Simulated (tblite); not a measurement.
# IPEA1-xTB run of C2H5Sn (SMILES C=[CH][SnH2])

Aim: the vertical ionisation energy of C2H5Sn at IPEA1-xTB, from 2 runs. The job is set up through an ASE script.

Program for the calculation: tblite 0.8.0.

11 further runs of the same task are left out: 11 set aside as unsound or not needed.

## Step 1: Starting point

C2H5Sn has 8 atoms, charge 0, and is taken as a doublet. As SMILES, `C=[CH][SnH2]`. The shape is that of a PBE0-D4/def2-TZVP optimisation.

Bond lengths: C1–C2 1.330 Å, C2–Sn3 2.125 Å, C1–H4 1.087 Å, C1–H5 1.088 Å, C2–H6 1.088 Å, Sn3–H7 1.720 Å, Sn3–H8 1.720 Å. Angles: C1–C2–Sn3 122.8°, C1–C2–H6 119.1°, Sn3–C2–H6 118.1°, C2–C1–H4 122.4°, C2–C1–H5 121.8°, C2–Sn3–H7 107.9°, C2–Sn3–H8 110.6°, H4–C1–H5 115.8°, H7–Sn3–H8 110.3°.

## Step 2: Energy and gradient at IPEA1-xTB

File molecule.xyz:

```xyz
8

C     -0.617000     1.072000    -0.685400
C     -0.218300     0.507100     0.450900
Sn     1.173900    -1.097300     0.511500
H     -0.274100     0.728200    -1.657400
H     -1.317200     1.904500    -0.696900
H     -0.584000     0.903300     1.395500
H      1.230900    -1.808900    -1.053700
H      0.697900    -2.266000     1.679800
```

File calc.py:

```python
import json
import numpy as np
from ase.io import read
from tblite.ase import TBLite
from ase.units import Hartree
from ase.units import Debye

molecule = read("molecule.xyz")
start = molecule.get_positions()

molecule.calc = TBLite(method="IPEA1-xTB", charge=0, multiplicity=2)
print(f"Potential energy: {molecule.get_potential_energy() / Hartree:.6f} Eh")
print(f"Dipole: {np.linalg.norm(molecule.get_dipole_moment()) / Debye:.4f} D")
for a, q in zip(molecule, molecule.get_charges()):
    print(f"{a.symbol}{a.index + 1} {q:+.4f}")
print("Forces (eV/angstrom):")
for a, F in zip(molecule, molecule.get_forces()):
    print(f"{a.symbol:<2} {F[0]:11.6f} {F[1]:11.6f} {F[2]:11.6f}")
json.dump(dict(energy=molecule.get_potential_energy(), forces=molecule.get_forces().tolist(), dipole=molecule.get_dipole_moment().tolist(), charges=molecule.get_charges().tolist(),
               symbols=molecule.get_chemical_symbols(), start=start.tolist(), final=molecule.positions.tolist()), open("results.json", "w"))
```

On the command line:

```bash
python calc.py
```

The log of the run:

```text
------------------------------------------------------------
  cycle        total energy    energy error   density error
------------------------------------------------------------
      1     -9.926860953632  -1.0083062E+01   4.1935066E-01
      2     -9.928114021511  -1.2530679E-03   2.4366247E-01
      3     -9.878473227026   4.9640794E-02   1.1862141E-01
      4     -9.929692956876  -5.1219730E-02   2.3088410E-02
      5     -9.931512326188  -1.8193693E-03   2.4333936E-03
      6     -9.931524356217  -1.2030029E-05   5.7955252E-04
      7     -9.931525182847  -8.2662990E-07   1.5736647E-04
      8     -9.931525204263  -2.1416165E-08   1.0281042E-05
------------------------------------------------------------

 total:                                   0.004 sec
Potential energy: -9.931525 Eh
Dipole: 1.6500 D
C1 -0.0414
C2 -0.0516
Sn3 -0.0124
H4 +0.0460
H5 +0.0369
H6 +0.0500
H7 -0.0168
H8 -0.0107
Forces (eV/angstrom):
C    -0.123831    0.203858   -0.323584
C    -0.433501   -0.107212    0.367902
Sn    1.029881   -0.844296   -0.001348
H    -0.140729    0.215857    0.142481
H     0.107355   -0.155410   -0.155293
H    -0.009523    0.152879   -0.091049
H    -0.354670    0.162308    0.807080
H    -0.074980    0.372016   -0.746189
```

It took 0.73 s on 1 thread of Intel Xeon Platinum 8259CL at 2.50GHz (Skylake/Cascade Lake), shared host.

## Step 3: The singlet cation, same level

File start.xyz:

```xyz
8

C     -0.617000     1.072000    -0.685400
C     -0.218300     0.507100     0.450900
Sn     1.173900    -1.097300     0.511500
H     -0.274100     0.728200    -1.657400
H     -1.317200     1.904500    -0.696900
H     -0.584000     0.903300     1.395500
H      1.230900    -1.808900    -1.053700
H      0.697900    -2.266000     1.679800
```

File xtb_job.py:

```python
import json
import numpy as np
from ase.io import read
from tblite.ase import TBLite
from ase.units import kJ, mol as mol_
from ase.units import Debye

molecule = read("start.xyz")
start = molecule.get_positions()

molecule.calc = TBLite(method="IPEA1-xTB", charge=1)
print(f"Energy: {molecule.get_potential_energy() / (kJ / mol_):.6f} kJ/mol")
print(f"Dipole: {np.linalg.norm(molecule.get_dipole_moment()) / Debye:.4f} D")
for a, q in zip(molecule, molecule.get_charges()):
    print(f"{a.symbol}{a.index + 1} {q:+.4f}")
print("Forces (eV/angstrom):")
for a, F in zip(molecule, molecule.get_forces()):
    print(f"{a.symbol:<2} {F[0]:11.6f} {F[1]:11.6f} {F[2]:11.6f}")
json.dump(dict(energy=molecule.get_potential_energy(), forces=molecule.get_forces().tolist(), dipole=molecule.get_dipole_moment().tolist(), charges=molecule.get_charges().tolist(),
               symbols=molecule.get_chemical_symbols(), start=start.tolist(), final=molecule.positions.tolist()), open("results.json", "w"))
```

On the command line:

```bash
python xtb_job.py
```

The log of the run:

```text
------------------------------------------------------------
  cycle        total energy    energy error   density error
------------------------------------------------------------
      1     -9.323200929392  -9.4794022E+00   4.6911327E-01
      2     -9.350902824492  -2.7701895E-02   2.2323897E-01
      3     -9.356497995075  -5.5951706E-03   2.4855980E-01
      4     -9.441069772698  -8.4571778E-02   1.1162817E-01
      5     -9.489851087472  -4.8781315E-02   7.3318202E-03
      6     -9.489920755945  -6.9668473E-05   4.8135192E-03
      7     -9.489953184332  -3.2428387E-05   7.0787900E-04
      8     -9.489954451707  -1.2673746E-06   2.5831237E-04
      9     -9.489954714396  -2.6268964E-07   1.1180135E-05
------------------------------------------------------------

 total:                                   0.005 sec
Energy: -24915.872674 kJ/mol
Dipole: 4.1879 D
C1 +0.0215
C2 +0.0059
Sn3 +0.3681
H4 +0.1092
H5 +0.1191
H6 +0.1258
H7 +0.1194
H8 +0.1311
Forces (eV/angstrom):
C     0.339241   -0.115558   -0.599020
C     0.302082    0.750631    0.867161
Sn   -2.080647   -1.712174   -0.883719
H     0.043701    0.324777    0.048499
H    -0.224795   -0.473828    0.001311
H     0.163808    0.021510    0.031421
H     0.566254    0.467148    1.067125
H     0.890357    0.737495   -0.532777
```

Wall time 0.79 s (1 thread of Intel Xeon Platinum 8259CL at 2.50GHz (Skylake/Cascade Lake), shared host).

## Step 4: What came out

Level: IPEA1-xTB.

| quantity | value |
| --- | --- |
| doublet C2H5Sn: total energy | -9.93153 Eh |
| doublet C2H5Sn: dipole moment | 1.65 D |
| doublet C2H5Sn: largest force on an atom | 1.332 eV/Å |
| singlet cation: total energy | -9.48995 Eh |
| singlet cation: largest force on an atom | 2.836 eV/Å |
| vertical ionisation energy (to the singlet cation) | 12.016 eV |

Removing an electron at fixed nuclei costs 12.02 eV (1159 kJ/mol). The largest force (doublet C2H5Sn) is 1.33 eV/Å: the shape isn't a stationary point for this species at this level. Only the singlet of the ionised species was computed; a triplet could lie lower. No empirical shift is applied, and without it xTB methods put this difference several eV too high. Mulliken charges (doublet C2H5Sn) run from -0.05 on C2 to +0.05 on H6. Mulliken charges (singlet cation) run from +0.01 on C2 to +0.37 on Sn3.
